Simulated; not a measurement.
# H₂ on a two-dimensional sheet of GaP of the honeycomb type: a line through a two-coordinate scan, part 4 of 4

How does the energy of H₂ on a two-dimensional sheet of GaP of the honeycomb type (8 atoms of substrate and one adsorbate in a 2 × 2 cell) vary with height of the H2 axis above the plane of Ga1, at distance H9-H10 = 0.650 Å?

DFT PBE+D3(BJ), scalar-relativistic, plane waves, PAW. Earlier steps stand in the parts before.

## (12) The run at (0.650 Å, 3.60 Å)

Input file input.yaml:

```yaml
crystal:
  lattice:
    - [7.762415774, 0.0, 0.0]
    - [-3.881207887, 6.722449255, 0.0]
    - [0.0, 0.0, 18.3968054408]
  atoms:
    - { symbol: Ga, position: [0.1666666667, 0.3333333333, 0.2389983117] }
    - { symbol: Ga, position: [0.1666666667, 0.8333333333, 0.2389983117] }
    - { symbol: Ga, position: [0.6666666667, 0.3333333333, 0.2389983117] }
    - { symbol: Ga, position: [0.6666666667, 0.8333333333, 0.2389983117] }
    - { symbol: P, position: [0.3333333333, 0.1666666667, 0.2174290538] }
    - { symbol: P, position: [0.3333333333, 0.6666666667, 0.2174290538] }
    - { symbol: P, position: [0.8333333333, 0.1666666667, 0.2174290538] }
    - { symbol: P, position: [0.8333333333, 0.6666666667, 0.2174290538] }
    - { symbol: H, position: [0.7918684646, 0.7918683538, 0.4346844601] }
    - { symbol: H, position: [0.7081315354, 0.7081316462, 0.4346844601] }
basis:
  ecutwfc: 420
kpoints:
  mp_grid: { grid: [6, 6, 1] }
hamiltonian:
  xc: pbe
  pseudopotentials: { kind: paw, paw: { folder: soft_1 } }
  dispersion: d3bj
scf:
  occupations: { method: gaussian, width: 0.05 }
output:
  forces: true
  eigenvalues: true
efield:
  axis: 3
  dipole_correction: true
  ramp_width: 0.04
```

The run is started by

```bash
dft run input.yaml --threads 1 --pin off --max-ram 3072MiB --backend cpu --events-out ev --progress --plain --runs-dir out
```

The log of the run:

```text
Warning: the atoms were moved onto the symmetric positions of the space group found under crystal.symmetry.tolerance 1.0e-5 (fractional; no operation is sought that the atoms, as they stand in a round, miss by more than twice it, and no atom is moved by as much as it), and the run uses the moved positions. Before a round's move an operation carried an atom to 1.49e-6 Å from where it should land, the largest such distance. Atom 8 (counting from 0) moved farthest, by 7.45e-7 Å; the longest move in fractions of the cell, of whichever atom, is 7.8e-3 of the tolerance, in 1 round. To run the atoms as typed, lower crystal.symmetry.tolerance until the operations that they miss are no longer found, or set crystal.symmetry.detect: false (a key that needs symmetry detection or time reversal refuses this as the deck is read). The positions used, in the order of the run's atom list: position: [0.1666666667, 0.3333333333, 0.2389983117]; position: [0.1666666667, 0.8333333333, 0.2389983117]; position: [0.6666666667, 0.3333333333, 0.2389983117]; position: [0.6666666667, 0.8333333333, 0.2389983117]; position: [0.3333333333, 0.1666666667, 0.2174290538]; position: [0.3333333333, 0.6666666667, 0.2174290538]; position: [0.8333333333, 0.1666666667, 0.2174290538]; position: [0.8333333333, 0.6666666667, 0.2174290538]; position: [0.7918684092, 0.7918684092, 0.4346844601]; position: [0.7081315908, 0.7081315908, 0.4346844601]; The lattice was moved too: crystal.lattice keeps the space group found at crystal.symmetry.tolerance 1.0e-5 only nearly: the operation that it misses by the most changes a squared length by the fraction 5.42e-12. The run uses the lattice that is a stretch of the typed one, with no rotation, onto the one that keeps every operation to a double's rounding (on a very oblique basis the stretch itself rounds by more); the deck's lattice vector that moved farthest moved by 1.05e-11 Å. To run the lattice as typed, set crystal.symmetry.detect: false, as for the atoms. crystal.lattice made exact, in Å and degrees: [[7.762415773990886, -5.261596784807234e-12, 0.0], [-3.881207887, 6.722449255010523, 0.0], [0.0, 0.0, 18.3968054408]]. Pasted over the deck's crystal.lattice, beside positions in fractional coordinates, it runs the same cell (given as lengths and angles, that cell in the form's own orientation, a rigid turn of the misfit's size from the one run here, for which a checkpoint.post_process_only pass over this run's state can be refused: where this run relaxes nothing, give such a pass this deck's own crystal.lattice, as typed; behind a relaxation, as crystal.lattice, the state's own cell, identity.cell in its checkpoint.json), and a matrix so pasted ends this notice, except on a very skew basis of the lattice, where the rounding of the pasted numbers themselves can read as a misfit: the cell is then moved again, and that move is told again. The lattice as run is in this notice's lattice.as_run_ang field (Run.prep()["deck_notices"] in Python, the deck_notice line of an events file, deck_notices of dft run --dry-run=json, or deck_notices in record.json in the deck's checkpoint.write directory).
Warning: RAYON_NUM_THREADS=1 ignored (pool sized by the plan → 1); use --threads N
Engine: dft, x86_64-unknown-linux-gnu
Pseudopotentials: kind: paw
Pseudopotential: Ga, paw, valence charge 13, recommended cutoff 420 eV (normal), <dir>
Pseudopotential: P, paw, valence charge 5, recommended cutoff 420 eV (normal), <dir>
Pseudopotential: H, paw, valence charge 1, recommended cutoff 420 eV (normal), <dir>
Functional definition: PBE
  parameter kappa = 0.804
  parameter beta = 0.06672455060314922
  exchange = pbe_x(kappa = kappa, mu = beta*pi^2/3)
  correlation = pbe_c(beta = beta)
Crystal: 10 atoms, lattice volume = 959.990 Å³
Basis set: ecut = 420 eV, 18751 PW (Γ), exchange–correlation on 108×108×250 points (8 copies of the dense FFT grid, shifted against one another)
Bands: 47, of which v1, the nominal top of the filled ones, is band 37 counted from 1 (36 counted from 0)
Symmetry: 2 space group operations
Space group: Cm (ITA 8), of the structure as read, at distance tolerance 9.9e-5 Å
k-points: 13 of 36 (time reversal used)
Non-local potential: Ga, projectors of the file, l = 0: 2, l = 1: 2, l = 2: 3, l = 3: 1
Non-local potential: P, projectors of the file, l = 0: 2, l = 1: 2, l = 2: 1
Non-local potential: H, projectors of the file, l = 0: 2, l = 1: 1
PAW form: soft (Blöchl's): semilocal exchange-correlation on the pseudo side does not see the compensation charge
PAW one-centre angular grid: Ga, 590 points (default); XC on 64 Gauss nodes
PAW one-centre angular grid: P, 110 points (default); XC on 64 Gauss nodes
PAW one-centre angular grid: H, 110 points (default); XC on 64 Gauss nodes
Initial wavefunctions: pseudopotential atomic-orbital guess
Functional: x = pbe(κ = 0.804, μ = 0.2195149727645171), c = pbe(β = 0.06672455060314922)
SCF iter   1: F=—  HF=-18190.121800 eV  |F-HF|=—  |Δ(HF+E_count)|=         —  Δρ=2.74e-2  dr2=9.10e0  ethr=3.10e-3  p=0.000 e·Å  D=1.08e-6 V/Å  ΔV_dip=-0.00 eV  dr2_dipole=1.47e-1  V_vac-E_F(+/−)=6.04/6.04 eV  ⟨swp⟩=12.5  Hψ=3539  notcnv=0  defer=2
efield: sawtooth ramp at fractional position 0.8061 (placed from the atoms, in the widest stretch of the axis that holds none; the zero of the levels goes with the place), width 0.0400; the density the first Hamiltonian is built on has a dipole p = 0.000 e·Å; the dipole correction subtracts the counter field D = 1.08e-6 V/Å, which shifts the + side's vacuum level by -0.00 eV against the − side's; the planar-averaged density in the ramp window peaks in size at 2.5e-6 e/Å³
preconditioner: auto → Resta (q_TF=auto, 1.780 Å⁻¹)  ε∞=1.6  [insulator: Δε(μ)=2.011 eV  Ē_g=13.262 eV  σ=0.050 eV  W_gap=1.00  n_scr=94 (ndim 8)  ℏωp=10.3 eV  f_vac=0.687  D(μ)=0.00/eV (n_scr^D=0)  ε∞_Penn≈1.6  vacuum switching on, ρ_ref=1.3e-2 e/Å³]
SCF iter   2: F=—  HF=-18187.763375 eV  |F-HF|=—  |Δ(HF+E_count)|=    2.36e0  Δρ=1.22e-2  dr2=1.52e0  ethr=3.10e-3  p=0.426 e·Å  D=8.03e-2 V/Å  ΔV_dip=-1.48 eV  dr2_dipole=9.88e-2  V_vac-E_F(+/−)=4.14/5.62 eV  ⟨swp⟩=3.1  Hψ=1369  notcnv=0  defer=44
SCF iter   3: F=—  HF=-18187.469795 eV  |F-HF|=—  |Δ(HF+E_count)|=   2.94e-1  Δρ=5.14e-3  dr2=4.19e-1  ethr=2.06e-3  p=0.079 e·Å  D=1.49e-2 V/Å  ΔV_dip=-0.27 eV  dr2_dipole=4.16e-2  V_vac-E_F(+/−)=4.59/4.86 eV  ⟨swp⟩=4.5  Hψ=1352  notcnv=0  defer=44
SCF iter   4: F=—  HF=-18187.374424 eV  |F-HF|=—  |Δ(HF+E_count)|=   9.54e-2  Δρ=1.31e-3  dr2=1.50e-2  ethr=5.67e-4  p=0.250 e·Å  D=4.71e-2 V/Å  ΔV_dip=-0.87 eV  dr2_dipole=7.30e-4  V_vac-E_F(+/−)=4.08/4.94 eV  ⟨swp⟩=3.0  Hψ=1043  notcnv=0  defer=44
SCF iter   5: F=—  HF=-18187.375465 eV  |F-HF|=—  |Δ(HF+E_count)|=   1.04e-3  Δρ=5.01e-4  dr2=1.29e-3  ethr=2.03e-5  p=0.231 e·Å  D=4.35e-2 V/Å  ΔV_dip=-0.80 eV  dr2_dipole=2.06e-5  V_vac-E_F(+/−)=4.07/4.87 eV  ⟨swp⟩=2.1  Hψ=760  notcnv=0  defer=44
SCF iter   6: F=—  HF=-18187.375806 eV  |F-HF|=—  |Δ(HF+E_count)|=   3.41e-4  Δρ=1.25e-4  dr2=1.16e-4  ethr=1.75e-6  p=0.237 e·Å  D=4.47e-2 V/Å  ΔV_dip=-0.82 eV  dr2_dipole=2.80e-6  V_vac-E_F(+/−)=4.04/4.86 eV  ⟨swp⟩=2.0  Hψ=1048  notcnv=0  defer=44
SCF iter   7: F=—  HF=-18187.375781 eV  |F-HF|=—  |Δ(HF+E_count)|=   2.48e-5  Δρ=2.65e-5  dr2=5.70e-6  ethr=1.57e-7  p=0.236 e·Å  D=4.44e-2 V/Å  ΔV_dip=-0.82 eV  dr2_dipole=1.52e-7  V_vac-E_F(+/−)=4.04/4.86 eV  ⟨swp⟩=2.0  Hψ=1048  notcnv=0  defer=44
SCF iter   8: F=—  HF=-18187.375717 eV  |F-HF|=—  |Δ(HF+E_count)|=   6.47e-5  Δρ=7.23e-6  dr2=5.46e-7  ethr=7.70e-9  p=0.236 e·Å  D=4.45e-2 V/Å  ΔV_dip=-0.82 eV  dr2_dipole=1.56e-8  V_vac-E_F(+/−)=4.04/4.86 eV  ⟨swp⟩=2.6  Hψ=1239  notcnv=0  defer=44
SCF iter   9: F=—  HF=-18187.375717 eV  |F-HF|=—  |Δ(HF+E_count)|=   4.18e-7  Δρ=2.30e-6  dr2=1.07e-7  ethr=1.35e-10  p=0.236 e·Å  D=4.45e-2 V/Å  ΔV_dip=-0.82 eV  dr2_dipole=2.21e-10  V_vac-E_F(+/−)=4.04/4.86 eV  ⟨swp⟩=18.8  Hψ=4109  notcnv=0
SCF iter  10: F=-18187.375717 eV  HF=-18187.375717 eV  |F-HF|=8.37e-9  |Δ(HF+E_count)|=   2.38e-8  Δρ=9.11e-7  dr2=1.35e-8  ethr=1.35e-10  p=0.236 e·Å  D=4.45e-2 V/Å  ΔV_dip=-0.82 eV  dr2_dipole=5.92e-12  V_vac-E_F(+/−)=4.04/4.86 eV  ⟨swp⟩=6.5  Hψ=2368  notcnv=0
SCF 1 converged in 10 iterations: F = -18187.375717 eV  dr2 = 1.35e-8
SCF converged after 10 iterations
Free energy (F): -18187.375717 eV
Harris-Foulkes:  -18187.375717 eV  (|F-HF|=8.37e-9)
Internal energy: -18187.375717 eV  (E = F + TS)
E sigma→0 (E₀):  -18187.375717 eV
Fermi energy:    -2.304722 eV
Dipole field:    D = 0.044496 V/Å  (p = 0.236062 e·Å, saw-weighted, corrected)
Work function:   Φ+ = 4.0422 eV   Φ− = 4.8608 eV
Levels:          The Fermi level and band energies are counted from a zero that moves with the ramp; work functions are not
--- Per-component energies (eV) ---
  E_band       = -963.470648
  E_kinetic    = 743.436980
  E_local      = -28874.329783  (includes V_loc(G=0)·N_el)
  E_nonlocal   = -243.406519
  E_hartree    = 14770.711859
  E_xc         = -558.642070
  E_vxc        = -484.700366  (∫ρ·V_xc dr)
  E_paw        = -10194.973127  (= ΣΔE_a)
  E_vpaw       = -1651.208638  (= ΣTr[D̂ρ^β])
  E_aug_tail   = -0.003428  (compensation charges beyond the density's cutoff)
  E_efield     = 0.005252  (sawtooth field / dipole correction)
  E_vefield    = 5.316844  (∫n·V_field dr)
  E_ewald      = 6170.895243
  E_disp       = -1.070123  (pairwise vdW)
  E_smearing   = -0.000000  (= −TS)
  E_closure    = -0.000000  (closes the sum)
  Σ components = -18187.375717   (vs F -18187.375717, Δ=0.00e0)
--- Forces (eV/Å), atoms counted from 1 ---
  atom   1  Ga    -0.00171551     0.00099045    -0.00185507
  atom   2  Ga    -0.00777873    -0.00667886    -0.00038996
  atom   3  Ga     0.00189469     0.01007601    -0.00038996
  atom   4  Ga     0.00576416    -0.00332794     0.00369330
  atom   5  P     -0.00028927     0.00016701     0.00655920
  atom   6  P      0.00237787     0.00024756     0.00510736
  atom   7  P      0.00097454    -0.00218307     0.00510736
  atom   8  P      0.00336170    -0.00194088    -0.00684477
  atom   9  H      2.42200898     4.20034419    -0.00549073
  atom  10  H     -2.42660028    -4.19769340    -0.00549073
  max |Σ_I F_I| component: 6.00e-6 eV/Å
--- Band table (eV; the first three rows and the last of 13) ---
  k-point 0: bands = ["-17.6958", "-17.6655", "-17.6654", "-17.6650", "-17.5769", "-17.5761", "-17.5759", "-17.5662", "-17.5661", "-17.5426", "-17.5424", "-17.5417", "-17.5190", "-17.5190", "-17.5181", "-17.5037", "-17.5036", "-17.4749", "-17.4747", "-17.4739", "-14.2102", "-12.5013", "-12.5000", "-12.4953", "-9.3631", "-9.3563", "-9.3543", "-9.1453", "-5.4793", "-5.0817", "-5.0800", "-5.0798", "-3.6194", "-3.6181", "-3.6171", "-3.6171", "-3.6101", "-1.4247", "-1.1231", "-1.1217", "-1.1191", "-0.5192", "-0.5084", "-0.5063", "0.6923", "1.6929", "1.6932"]
  k-point 1: bands = ["-17.6921", "-17.6654", "-17.6618", "-17.6614", "-17.5783", "-17.5777", "-17.5768", "-17.5680", "-17.5636", "-17.5434", "-17.5433", "-17.5425", "-17.5183", "-17.5182", "-17.5173", "-17.5048", "-17.5027", "-17.4776", "-17.4769", "-17.4762", "-14.1385", "-12.7087", "-12.5175", "-12.5134", "-9.2640", "-9.2517", "-9.1436", "-8.9961", "-5.4471", "-5.3984", "-5.3971", "-5.0075", "-4.2951", "-3.8277", "-3.7573", "-3.6162", "-3.6102", "-0.9590", "-0.9366", "-0.9331", "-0.8507", "-0.3106", "-0.1130", "-0.1085", "0.7582", "1.6332", "1.8368"]
  k-point 2: bands = ["-17.6828", "-17.6670", "-17.6536", "-17.6532", "-17.5826", "-17.5820", "-17.5779", "-17.5724", "-17.5573", "-17.5456", "-17.5451", "-17.5444", "-17.5167", "-17.5162", "-17.5153", "-17.5078", "-17.4994", "-17.4848", "-17.4814", "-17.4806", "-13.9262", "-13.1467", "-12.5493", "-12.5454", "-9.1648", "-9.0156", "-9.0039", "-8.1302", "-5.9628", "-5.9616", "-5.8351", "-4.9462", "-4.7962", "-4.2674", "-4.0921", "-3.6318", "-3.6259", "-0.6876", "-0.6828", "-0.6681", "-0.3010", "0.2243", "0.8091", "1.0039", "1.0096", "1.8749", "2.1156"]
  k-point 12: bands = ["-17.6735", "-17.6724", "-17.6488", "-17.6485", "-17.5856", "-17.5848", "-17.5770", "-17.5761", "-17.5512", "-17.5496", "-17.5459", "-17.5452", "-17.5159", "-17.5149", "-17.5125", "-17.5111", "-17.4939", "-17.4924", "-17.4839", "-17.4828", "-13.5854", "-13.5833", "-12.5638", "-12.5617", "-9.1581", "-8.8748", "-8.8724", "-7.0057", "-7.0047", "-6.2364", "-6.2351", "-4.7019", "-4.6933", "-4.4740", "-4.4717", "-3.6436", "-3.6366", "-0.5758", "-0.5684", "-0.3797", "-0.3750", "0.6542", "0.7620", "2.0513", "2.0571", "2.0976", "2.2457"]
```

It took 18 s on 1 thread of AMD EPYC 9R45 (Zen 5), shared host; peak memory 1.1 GiB.

Read from this run: gap on the mesh 1.76 eV; ionisation potential 4.92 eV (top face), 5.74 eV (bottom face); electron affinity 3.16 eV (top face), 3.98 eV (bottom face); dipole along +c 0.236 e·Å per cell.

## (13) The line in numbers

What follows sums up all 4 parts.

```
height of the H2 axis above the plane of Ga1 (Å)  step  energy (eV)  slope (eV per Å)  band gap on the k-mesh (eV)  dipole moment (e·Å)
                                            0.45     3         10.9             −14.1                         0.00                0.263
                                            0.77     4          6.7             −11.2                         0.30                0.306
                                            1.09     5          3.8              −6.9                         0.80                0.341
                                            1.41     6          2.1              −4.1                         1.27                0.350
                                            1.73     7          1.0              −2.4                         1.61                0.332
                                            2.05     8         0.47              −1.2                         1.70                0.304
                                            2.60     9         0.09              −0.3                         1.75                0.264
                                            3.00    11        0.014              −0.1                         1.76                0.247
                                            3.60    12          0.0               0.0                         1.76                0.236
```

Energies count from the lowest point of the line. Slopes come from the forces (and the stress, where the cell changes), not from differences of energies.

```csv
run,outcome
"step 10, run with accuracy medium, ecutwfc left out (against step 9)",0.0 meV/atom
```

The lowest point computed is at the end of the line, 3.60 Å, but the slope there points inward, so the minimum lies between it and the next point. The highest point computed, at 0.45 Å, lies 10.9 eV above the lowest. The gap on the mesh reads zero on part of the line; semilocal functionals close small gaps early. This is one cut through a surface in two coordinates; the map's lowest point lies off it. The gap on the mesh closes on part of the grid. The runs have no spin polarisation; an open-shell atom or a torn bond's fragment regains its moment more than about 2.3 Å from its partners, so points where that holds lie too high, by up to some tenths of an eV; an intact closed-shell molecule is not affected. Where forces pass 15 eV/Å atoms stand far too close, the PAW spheres overlap strongly and those numbers are rough.
